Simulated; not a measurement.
# H₇PSi₂ with the probe K+: a probe moved round a molecule, part 2 of 2

How does the energy of H₇PSi₂ (SMILES [SiH3]P[SiH3]) with the probe K+ change over two coordinates at once? A grid of runs gives the map.

RKS PBE-D4/def2-SVP. The steps go on from the part before.

## (5) Point (−5.04 Å, −4.32 Å)

Contents of input.yaml:

```yaml
crystal:
  periodic: [false, false, false]
  atoms:
    - { symbol: Si, position_ang: [1.694701, 0.50777, 1.0e-06] }
    - { symbol: P, position_ang: [1.0e-06, -1.01554, -1.0e-06] }
    - { symbol: Si, position_ang: [-1.694701, 0.50777, 1.0e-06] }
    - { symbol: H, position_ang: [2.983702, -0.214128, 0.282825] }
    - { symbol: H, position_ang: [1.522329, 1.617307, 1.004257] }
    - { symbol: H, position_ang: [1.760442, 1.105945, -1.378353] }
    - { symbol: H, position_ang: [-7.0e-06, -1.174117, 1.433961] }
    - { symbol: H, position_ang: [-2.983913, -0.214271, 0.281501] }
    - { symbol: H, position_ang: [-1.759576, 1.106931, -1.377969] }
    - { symbol: H, position_ang: [-1.522897, 1.616569, 1.005162] }
    - { symbol: K, position_ang: [-5.04, 0.0, -4.32] }
total_charge: 1
basis:
  gaussian: { orbitals: def2-SVP }
hamiltonian:
  xc: pbe
  dispersion: d4
output:
  forces: true
```

Command:

```bash
$ dft run input.yaml --threads 1 --pin off --max-ram 2560MiB --backend cpu --events-out ev --progress --plain --runs-dir out
```

Log:

```text
Warning: RAYON_NUM_THREADS=1 ignored (pool sized by the plan → 1); use --threads N
Engine: dft, aarch64-unknown-linux-gnu
Functional definition: PBE
  parameter kappa = 0.804
  parameter beta = 0.06672455060314922
  exchange = pbe_x(kappa = kappa, mu = beta*pi^2/3)
  correlation = pbe_c(beta = beta)
1281 factors; their error is unknown
mean field evaluation 1: about -41446.1064 eV, gradient 2.6e1 eV
mean field evaluation 2: about -41446.7933 eV, gradient 2.5e1 eV
mean field evaluation 4: about -41449.1520 eV, gradient 1.4e0 eV
mean field evaluation 8: about -41449.0713 eV, gradient 3.9e-2 eV
mean field -41449.07127150 eV, -1523.2252740381 hartree, gradient 2.0e-5 eV, S^2 0.000000; 0 other end points of the search recorded, 0 dependent functions left out
the calculation of the forces begins
reference -41449.07135635 eV, -1523.2252771561 hartree; 34, 34 occupied and 79, 79 virtual orbitals, 1281 factors
Total energy: -41449.35150195 eV, -1523.2355723170 hartree
Atom 0 at     1.694701     0.507770     0.000001 Å, force     0.203413     0.110527     0.024925 eV/Å
Atom 1 at     0.000001    -1.015540    -0.000001 Å, force    -0.074590    -0.015063    -0.044685 eV/Å
Atom 2 at    -1.694701     0.507770     0.000001 Å, force     0.279931    -0.082952     0.317344 eV/Å
Atom 3 at     2.983702    -0.214128     0.282825 Å, force    -0.065049    -0.023913    -0.014536 eV/Å
Atom 4 at     1.522329     1.617307     1.004257 Å, force    -0.053339    -0.031514    -0.016999 eV/Å
Atom 5 at     1.760442     1.105945    -1.378353 Å, force    -0.039604    -0.014202    -0.013705 eV/Å
Atom 6 at    -0.000007    -1.174117     1.433961 Å, force    -0.050727     0.000833    -0.029175 eV/Å
Atom 7 at    -2.983913    -0.214271     0.281501 Å, force    -0.100730     0.005990    -0.069983 eV/Å
Atom 8 at    -1.759576     1.106931    -1.377969 Å, force    -0.086691     0.026990    -0.146735 eV/Å
Atom 9 at    -1.522897     1.616569     1.005162 Å, force    -0.077735     0.018142    -0.076501 eV/Å
Atom 10 at    -5.040000     0.000000    -4.320000 Å, force     0.065122     0.005162     0.070051 eV/Å
Dipole moment:    -3.400712     0.049716    -2.846281 e Å
```

Wall time 4.8 s (1 thread of Arm Neoverse V2, shared host); peak memory 0.16 GiB.

Energy on the map's scale: −0.123 eV.

## (6) Point (−5.76 Å, −2.16 Å)

Edit input.yaml of step 5 so:

```diff
@@ -13,3 +13,3 @@
     - { symbol: H, position_ang: [-1.522897, 1.616569, 1.005162] }
-    - { symbol: K, position_ang: [-5.04, 0.0, -4.32] }
+    - { symbol: K, position_ang: [-5.76, 0.0, -2.16] }
 total_charge: 1
```

Command:

```bash
$ dft run input.yaml --threads 1 --pin off --max-ram 2560MiB --backend cpu --events-out ev --progress --plain --runs-dir out
```

Log:

```text
Warning: RAYON_NUM_THREADS=1 ignored (pool sized by the plan → 1); use --threads N
Engine: dft, aarch64-unknown-linux-gnu
Functional definition: PBE
  parameter kappa = 0.804
  parameter beta = 0.06672455060314922
  exchange = pbe_x(kappa = kappa, mu = beta*pi^2/3)
  correlation = pbe_c(beta = beta)
1281 factors; their error is unknown
mean field evaluation 1: about -41446.1536 eV, gradient 2.6e1 eV
mean field evaluation 2: about -41446.6333 eV, gradient 2.6e1 eV
mean field evaluation 4: about -41449.2171 eV, gradient 1.6e0 eV
mean field evaluation 8: about -41449.2258 eV, gradient 3.3e-2 eV
mean field evaluation 16: about -41449.1377 eV, gradient 2.6e-5 eV
mean field -41449.13773453 eV, -1523.2277165095 hartree, gradient 2.6e-5 eV, S^2 0.000000; 0 other end points of the search recorded, 0 dependent functions left out
the calculation of the forces begins
reference -41449.13782081 eV, -1523.2277196801 hartree; 34, 34 occupied and 79, 79 virtual orbitals, 1281 factors
Total energy: -41449.45883389 eV, -1523.2395166933 hartree
Atom 0 at     1.694701     0.507770     0.000001 Å, force     0.258852     0.190244    -0.024945 eV/Å
Atom 1 at     0.000001    -1.015540    -0.000001 Å, force    -0.144929    -0.067355    -0.033313 eV/Å
Atom 2 at    -1.694701     0.507770     0.000001 Å, force     0.586565     0.001385     0.220990 eV/Å
Atom 3 at     2.983702    -0.214128     0.282825 Å, force    -0.091921    -0.045080    -0.004809 eV/Å
Atom 4 at     1.522329     1.617307     1.004257 Å, force    -0.067925    -0.041171    -0.007937 eV/Å
Atom 5 at     1.760442     1.105945    -1.378353 Å, force    -0.051651    -0.026312     0.002049 eV/Å
Atom 6 at    -0.000007    -1.174117     1.433961 Å, force    -0.058212     0.007458    -0.017608 eV/Å
Atom 7 at    -2.983913    -0.214271     0.281501 Å, force    -0.285681    -0.035453    -0.071876 eV/Å
Atom 8 at    -1.759576     1.106931    -1.377969 Å, force    -0.146585     0.010825    -0.097711 eV/Å
Atom 9 at    -1.522897     1.616569     1.005162 Å, force    -0.153925     0.003724    -0.051830 eV/Å
Atom 10 at    -5.760000     0.000000    -2.160000 Å, force     0.155412     0.001735     0.086989 eV/Å
Dipole moment:    -3.729263     0.060364    -1.322937 e Å
```

Run time: 5.2 s. Hardware: 1 thread of Arm Neoverse V2, shared host; peak memory 0.16 GiB.

Energy on the map's scale: −0.230 eV.

## (7) The run at (0.00 Å, −3.60 Å)

Edit input.yaml of step 6 so:

```diff
@@ -13,3 +13,3 @@
     - { symbol: H, position_ang: [-1.522897, 1.616569, 1.005162] }
-    - { symbol: K, position_ang: [-5.76, 0.0, -2.16] }
+    - { symbol: K, position_ang: [0.0, 0.0, -3.6] }
 total_charge: 1
```

Command:

```bash
$ dft run input.yaml --threads 1 --pin off --max-ram 2560MiB --backend cpu --events-out ev --progress --plain --runs-dir out
```

Log:

```text
Warning: RAYON_NUM_THREADS=1 ignored (pool sized by the plan → 1); use --threads N
Engine: dft, aarch64-unknown-linux-gnu
Functional definition: PBE
  parameter kappa = 0.804
  parameter beta = 0.06672455060314922
  exchange = pbe_x(kappa = kappa, mu = beta*pi^2/3)
  correlation = pbe_c(beta = beta)
1281 factors; their error is unknown
mean field evaluation 1: about -41446.5351 eV, gradient 2.6e1 eV
mean field evaluation 2: about -41447.2246 eV, gradient 2.5e1 eV
mean field evaluation 4: about -41449.4668 eV, gradient 1.3e0 eV
mean field evaluation 8: about -41449.3842 eV, gradient 3.5e-2 eV
mean field -41449.38419883 eV, -1523.2367739052 hartree, gradient 2.4e-5 eV, S^2 0.000000; 0 other end points of the search recorded, 0 dependent functions left out
the calculation of the forces begins
reference -41449.38427215 eV, -1523.2367765998 hartree; 34, 34 occupied and 79, 79 virtual orbitals, 1281 factors
Total energy: -41449.67491525 eV, -1523.2474575366 hartree
Atom 0 at     1.694701     0.507770     0.000001 Å, force     0.250426    -0.003816     0.587261 eV/Å
Atom 1 at     0.000001    -1.015540    -0.000001 Å, force    -0.000016     0.095068    -0.105113 eV/Å
Atom 2 at    -1.694701     0.507770     0.000001 Å, force    -0.250632    -0.004029     0.587098 eV/Å
Atom 3 at     2.983702    -0.214128     0.282825 Å, force    -0.057728     0.015179    -0.128780 eV/Å
Atom 4 at     1.522329     1.617307     1.004257 Å, force    -0.054908    -0.011843    -0.141570 eV/Å
Atom 5 at     1.760442     1.105945    -1.378353 Å, force    -0.059078     0.029485    -0.250087 eV/Å
Atom 6 at    -0.000007    -1.174117     1.433961 Å, force    -0.000001    -0.107542    -0.141559 eV/Å
Atom 7 at    -2.983913    -0.214271     0.281501 Å, force     0.057810     0.015208    -0.128686 eV/Å
Atom 8 at    -1.759576     1.106931    -1.377969 Å, force     0.059141     0.029528    -0.250078 eV/Å
Atom 9 at    -1.522897     1.616569     1.005162 Å, force     0.054960    -0.011732    -0.141580 eV/Å
Atom 10 at     0.000000     0.000000    -3.600000 Å, force     0.000028    -0.045506     0.113094 eV/Å
Dipole moment:    -0.000020     0.067289    -1.863133 e Å
```

Run time: 5.3 s. Hardware: 1 thread of Arm Neoverse V2, shared host; peak memory 0.16 GiB.

On the map this point reads −0.447 eV.

## (8) Energy over the grid

205 points were computed, and 80 have no value (skipped by design, atoms too close, or no result). Energies in eV, from molecule and probe far apart, each relaxed in its own basis (no counterpoise correction); the table lists every other line.

| z of the probe's K atom (Å) ↓, x of the probe's K atom (Å) → | −6.48 | −5.04 | −3.60 | −2.16 | −0.72 | 0.72 | 2.16 | 3.60 | 5.04 | 6.48 |
| --- | --- | --- | --- | --- | --- | --- | --- | --- | --- | --- |
| 5.04 | −0.014 | −0.036 | −0.069 | −0.108 | −0.139 | −0.139 | −0.108 | −0.069 | −0.036 | −0.014 |
| 4.32 | −0.030 | −0.077 | −0.150 | −0.229 | −0.279 | −0.279 | −0.229 | −0.150 | −0.077 | −0.030 |
| 3.60 | −0.055 | −0.146 | −0.272 | −0.232 | −0.200 | −0.200 | −0.232 | −0.272 | −0.146 | −0.055 |
| 2.88 | −0.091 | −0.241 | −0.226 | −0.072 | 0.313 | 0.313 | −0.072 | −0.226 | −0.241 | −0.091 |
| 2.16 | −0.133 | −0.253 | 0.341 | – | – | – | – | 0.343 | −0.253 | −0.133 |
| 1.44 | −0.175 | −0.216 | – | – | – | – | – | – | −0.216 | −0.175 |
| 0.72 | −0.204 | −0.069 | – | – | – | – | – | – | −0.069 | −0.204 |
| 0.00 | −0.213 | −0.035 | – | – | – | – | – | – | −0.036 | −0.213 |
| −0.72 | −0.201 | −0.195 | – | – | – | – | – | – | −0.195 | −0.201 |
| −1.44 | −0.172 | −0.281 | – | – | – | – | – | – | −0.281 | −0.172 |
| −2.16 | −0.137 | −0.343 | −0.001 | – | – | – | – | −0.001 | −0.343 | −0.137 |
| −2.88 | −0.103 | −0.266 | −0.300 | 0.338 | −0.090 | −0.090 | 0.340 | −0.300 | −0.266 | −0.103 |
| −3.60 | −0.076 | −0.185 | −0.355 | −0.321 | −0.417 | −0.417 | −0.321 | −0.355 | −0.185 | −0.076 |
| −4.32 | −0.057 | −0.123 | −0.242 | −0.361 | −0.432 | −0.432 | −0.361 | −0.242 | −0.123 | −0.057 |
| −5.04 | −0.043 | −0.082 | −0.149 | −0.222 | −0.260 | −0.260 | −0.222 | −0.149 | −0.082 | −0.043 |

On the same grid, charge on the probe (e):

```csv
"z of the probe's K atom (Å) ↓, x of the probe's K atom (Å) →",−6.48,−5.04,−3.60,−2.16,−0.72,0.72,2.16,3.60,5.04,6.48
5.04,1.00,0.99,0.99,0.98,0.97,0.97,0.98,0.99,0.99,1.00
4.32,1.00,0.99,0.97,0.95,0.92,0.92,0.95,0.97,0.99,1.00
3.60,0.99,0.97,0.94,0.89,0.86,0.86,0.89,0.94,0.97,0.99
2.88,0.98,0.95,0.89,0.83,0.80,0.80,0.83,0.89,0.95,0.98
2.16,0.98,0.92,0.89,–,–,–,–,0.89,0.92,0.98
1.44,0.97,0.93,–,–,–,–,–,–,0.93,0.97
0.72,0.96,0.93,–,–,–,–,–,–,0.93,0.96
0.00,0.96,0.93,–,–,–,–,–,–,0.93,0.96
−0.72,0.96,0.91,–,–,–,–,–,–,0.91,0.96
−1.44,0.97,0.90,–,–,–,–,–,–,0.90,0.97
−2.16,0.98,0.92,0.88,–,–,–,–,0.88,0.92,0.98
−2.88,0.99,0.95,0.89,0.88,0.81,0.81,0.88,0.89,0.95,0.99
−3.60,0.99,0.97,0.93,0.90,0.85,0.85,0.90,0.93,0.97,0.99
−4.32,1.00,0.99,0.96,0.94,0.92,0.92,0.94,0.96,0.99,1.00
−5.04,1.00,0.99,0.98,0.97,0.96,0.96,0.97,0.98,0.99,1.00
```

## (9) Summary of results

The summary covers parts 1 to 2.

| quantity | value |
| --- | --- |
| lowest point | (0.00 Å, −3.60 Å) [nearest 2 H at 3.04 Å], −0.447 eV |
| highest computed point (blank points may lie higher) | (2.88 Å, 2.16 Å), 1.752 eV above the lowest |
| charge on the probe (e) | 0.78 at (0.00 Å, −2.88 Å) to 1.00 at (−6.48 Å, −5.04 Å); 0.84 at the lowest point |
| time for the whole task | 20 min on 1 thread, shared host |

The lowest computed point is at (0.00 Å, −3.60 Å) [nearest 2 H at 3.04 Å], −0.447 eV from molecule and probe far apart, each relaxed in its own basis (no counterpoise correction). The grid is coarse, so the lowest point of the scanned range may lie between grid points; coordinates that were held can hide deeper minima. The highest computed point, (2.88 Å, 2.16 Å) [nearest 1 H at 1.89 Å], lies 1.752 eV above the lowest. Between some neighbouring points the energy changes steeply, from close contacts of the rigid frames or a change of state; the map doesn't tell which. No counterpoise correction was made, so wells between separate parts tend to come out somewhat too deep.
